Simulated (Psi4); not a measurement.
**InCl3 (SMILES [Cl][In]([Cl])[Cl]): r2SCAN/def2-SVP (core potential)**

Aim: the vertical singlet–triplet gap of InCl3 at r2SCAN/def2-SVP (core potential), from 2 runs. 

Program for the calculation: Psi4 1.11.

17 further runs of the same task are left out: 16 that didn't finish, 1 set aside as unsound or not needed.

### 1 The system as given

The species is InCl3 (4 atoms), meant as a singlet with charge 0. As SMILES, `[Cl][In]([Cl])[Cl]`. The coordinates come from a PBE0-D4/def2-TZVP relaxation.

Bond lengths: Cl1–In2 2.293 Å, In2–Cl3 2.293 Å, In2–Cl4 2.293 Å. Angles: Cl1–In2–Cl3 120.0°, Cl1–In2–Cl4 120.0°, Cl3–In2–Cl4 120.0°.

### 2 The energy at r2SCAN/def2-SVP (core potential)

Contents of job.json:

```json
{
 "schema_name": "qcschema_input",
 "schema_version": 1,
 "molecule": {
  "schema_name": "qcschema_molecule",
  "schema_version": 2,
  "symbols": ["Cl", "In", "Cl", "Cl"],
  "geometry": [-0.38342543, 0.98549217, 4.18309775, 0.02721206, -0.02796795, -0.01001555, 1.91977277, -3.7514843, -1.16274848, -1.45886857, 2.68019856, -3.04850618],
  "molecular_charge": 0,
  "molecular_multiplicity": 1,
  "fix_symmetry": "c1"
 },
 "driver": "energy",
 "model": {
  "method": "r2scan",
  "basis": "def2-SVP"
 },
 "keywords": {
  "puream": true,
  "e_convergence": 1e-09,
  "d_convergence": 1e-08,
  "scf_type": "pk",
  "dft_radial_points": 99,
  "dft_spherical_points": 590
 }
}
```

The run is started by

```sh
psi4 --qcschema job.json -n 1 --memory 2200MB
```

stdout:

```text
[...]
    !!!  WARNING: ECP capability is in beta. Please check occupations closely.  !!!
[...]
  Running in c1 symmetry.
[...]
  Nuclear repulsion =  362.685155940967434
[...]
  Multiplicity = 1
[...]
  Nalpha       = 36
  Nbeta        = 36
[...]
    Number of basis functions: 80
[...]
   @RKS iter   1: -1570.35942014451575   -8.61768e-01   4.96279e-03 ADIIS/DIIS
[...]
   @RKS iter  10: -1570.43343199342621   -1.59162e-12   2.77208e-09 DIIS
[...]
    Orbital Energies [Eh]
    ---------------------
    Doubly Occupied:
       1A   -101.180403     2A   -101.180385     3A   -101.180343
       4A     -9.379909     5A     -9.379901     6A     -9.379855
       7A     -7.128799     8A     -7.128789     9A     -7.128739
      10A     -7.122057    11A     -7.122050    12A     -7.122006
      13A     -7.121318    14A     -7.121312    15A     -7.121266
      16A     -4.691949    17A     -3.099686    18A     -3.092607
      19A     -3.092606    20A     -0.822031    21A     -0.821754
      22A     -0.821743    23A     -0.789679    24A     -0.789676
      25A     -0.760197    26A     -0.744381    27A     -0.744353
      28A     -0.440411    29A     -0.362452    30A     -0.362419
      31A     -0.328891    32A     -0.309373    33A     -0.309342
      34A     -0.308589    35A     -0.308574    36A     -0.303068
[...]
  @RKS Final Energy: -1570.43343199342621
   => Energetics <=
    Nuclear Repulsion Energy =            362.6851559409674337
    One-Electron Energy =               -2963.8292243450550814
    Two-Electron Energy =                1132.2824024690658007
    DFT Exchange-Correlation Energy =    -101.5717660584043216
    Empirical Dispersion Energy =           0.0000000000000000
    VV10 Nonlocal Energy =                  0.0000000000000000
    Total Energy =                      -1570.4334319934262112
[...]
 Multipole Moments:
 ------------------------------------------------------------------------------------
     Multipole            Electronic (a.u.)      Nuclear  (a.u.)        Total (a.u.)
 ------------------------------------------------------------------------------------
 L = 1.  Multiply by 2.5417464519 to convert [e a0] to [Debye]
 Dipole X            :          0.0242765           -0.0230561            0.0012204
 Dipole Y            :          0.0109809           -0.0104800            0.0005009
 Dipole Z            :         -0.0114049            0.0104801           -0.0009248
 Magnitude           :                                                    0.0016111
[...]
```

The result, in JSON:

```text
{
 "driver": "energy",
 "model": {
  "method": "r2scan",
  "basis": "def2-SVP"
 },
 "success": true,
 "return_result": -1570.4334319934262,
 "properties": {
  "calcinfo_nbasis": 80,
  "calcinfo_nmo": 80,
  "calcinfo_nalpha": 36,
  "calcinfo_nbeta": 36,
  "calcinfo_natom": 4,
  "nuclear_repulsion_energy": 362.68515594096743,
  "return_energy": -1570.4334319934262,
  "scf_one_electron_energy": -2963.829224345055,
  "scf_two_electron_energy": 1132.2824024690658,
  "scf_xc_energy": -101.57176605840432,
  "scf_dipole_moment": [0.0012203977582734282, 0.0005009047824198198, -0.0009247996784109702],
  "scf_total_energy": -1570.4334319934262,
  "scf_iterations": 10
 }
}
```

It took 31 s on 1 thread of Intel Xeon at 2.50GHz (Skylake/Cascade Lake), shared host; peak memory 1.1 GiB.

### 3 The triplet, same level

Contents of calc.py:

```python
import psi4

psi4.set_memory('2200 MB')
psi4.set_num_threads(1)
psi4.core.set_output_file('cl3in.out', False)

molecule = psi4.geometry("""
0 3
Cl    -0.202900     0.521500     2.213600
In     0.014400    -0.014800    -0.005300
Cl     1.015900    -1.985200    -0.615300
Cl    -0.772000     1.418300    -1.613200
symmetry c1
""")

psi4.set_options({
    'reference': 'uks',
    'puream': True,
    'e_convergence': 1e-09,
    'd_convergence': 1e-08,
    'scf_type': 'pk',
    'dft_radial_points': 99,
    'dft_spherical_points': 590,
    'maxiter': 100,
})

E, wfn = psi4.energy("r2scan/def2-SVP", molecule=molecule, return_wfn=True)
psi4.oeprop(wfn, "MULLIKEN_CHARGES", "MAYER_INDICES", "QUADRUPOLE", title="R2SCAN")
print(f'total energy {E:.8f} hartree = {E * 27.211386:.5f} eV')
```

The run is started by

```sh
python calc.py
```

cl3in.out, shortened:

```text
[...]
    !!!  WARNING: ECP capability is in beta. Please check occupations closely.  !!!
[...]
  Running in c1 symmetry.
[...]
  Nuclear repulsion =  362.685155561282500
[...]
  Multiplicity = 3
[...]
  Nalpha       = 37
  Nbeta        = 35
[...]
    Number of basis functions: 80
[...]
   @UKS iter   1: -1570.14131366677839   -6.62107e-01   5.69487e-03 DIIS/ADIIS
[...]
   @UKS iter  40: -1570.26523755442577   -2.27374e-12   8.30279e-09 DIIS
[...]
   @S^2 Observed:                2.003646622E+00
[...]
  @UKS Final Energy: -1570.26523755442577
   => Energetics <=
    Nuclear Repulsion Energy =            362.6851555612824995
    One-Electron Energy =               -2964.2661259745891584
    Two-Electron Energy =                1132.8730992467556007
    DFT Exchange-Correlation Energy =    -101.5573663878745947
    Empirical Dispersion Energy =           0.0000000000000000
    VV10 Nonlocal Energy =                  0.0000000000000000
    Total Energy =                      -1570.2652375544257666
[...]
 Multipole Moments:
 ------------------------------------------------------------------------------------
     Multipole            Electronic (a.u.)      Nuclear  (a.u.)        Total (a.u.)
 ------------------------------------------------------------------------------------
 L = 1.  Multiply by 2.5417464519 to convert [e a0] to [Debye]
 Dipole X            :          0.0213177           -0.0230560           -0.0017383
 Dipole Y            :          0.0096009           -0.0104800           -0.0008791
 Dipole Z            :         -0.0103255            0.0104800            0.0001545
 Magnitude           :                                                    0.0019541
 L = 2.  Multiply by 1.3450342976 to convert [e a0^2] to [Debye ang]
 Quadrupole XX       :       -145.5075206          101.3003001          -44.2072205
 Quadrupole XY       :        196.5492255         -195.2909159            1.2583097
[...]
  Mulliken Charges: (a.u.)
   Center  Symbol    Alpha    Beta     Spin     Total
       1    CL     8.79917  8.33114  0.46803 -0.13031
       2    IN    10.60261 10.00632  0.59630  0.39107
       3    CL     8.79910  8.33128  0.46782 -0.13038
       4    CL     8.79912  8.33127  0.46786 -0.13039
   Total alpha = 37.00000, Total beta = 35.00000, Total charge =  0.00000
  Mayer Bond Indices:
  Total Bond Index:
  Irrep: 1 Size: 4 x 4
[...]
```

On the terminal:

```text
total energy -1570.26523755 hartree = -42729.09350 eV
```

It took 2.2 min on 1 thread of Intel Xeon at 2.50GHz (Skylake/Cascade Lake), shared host; peak memory 1.1 GiB.

### 4 Results

Level: r2SCAN/def2-SVP (core potential).

```
                                        quantity           value
                           singlet: total energy  -1570.43343 Eh
                          singlet: dipole moment          0.00 D
                            singlet: HOMO energy        -8.25 eV
                            singlet: LUMO energy        -3.50 eV
                          singlet: HOMO–LUMO gap         4.75 eV
                           triplet: total energy  -1570.26524 Eh
                          triplet: dipole moment          0.00 D
     triplet: HOMO energy (highest over α and β)        -3.75 eV
                                   triplet: ⟨S²⟩           2.004
vertical energy of the triplet above the singlet        4.577 eV
```

**Reading.** At this shape the triplet lies 4.58 eV (106 kcal/mol) above the singlet. Mulliken charges (triplet) run from -0.13 on Cl4 to +0.39 on In2.
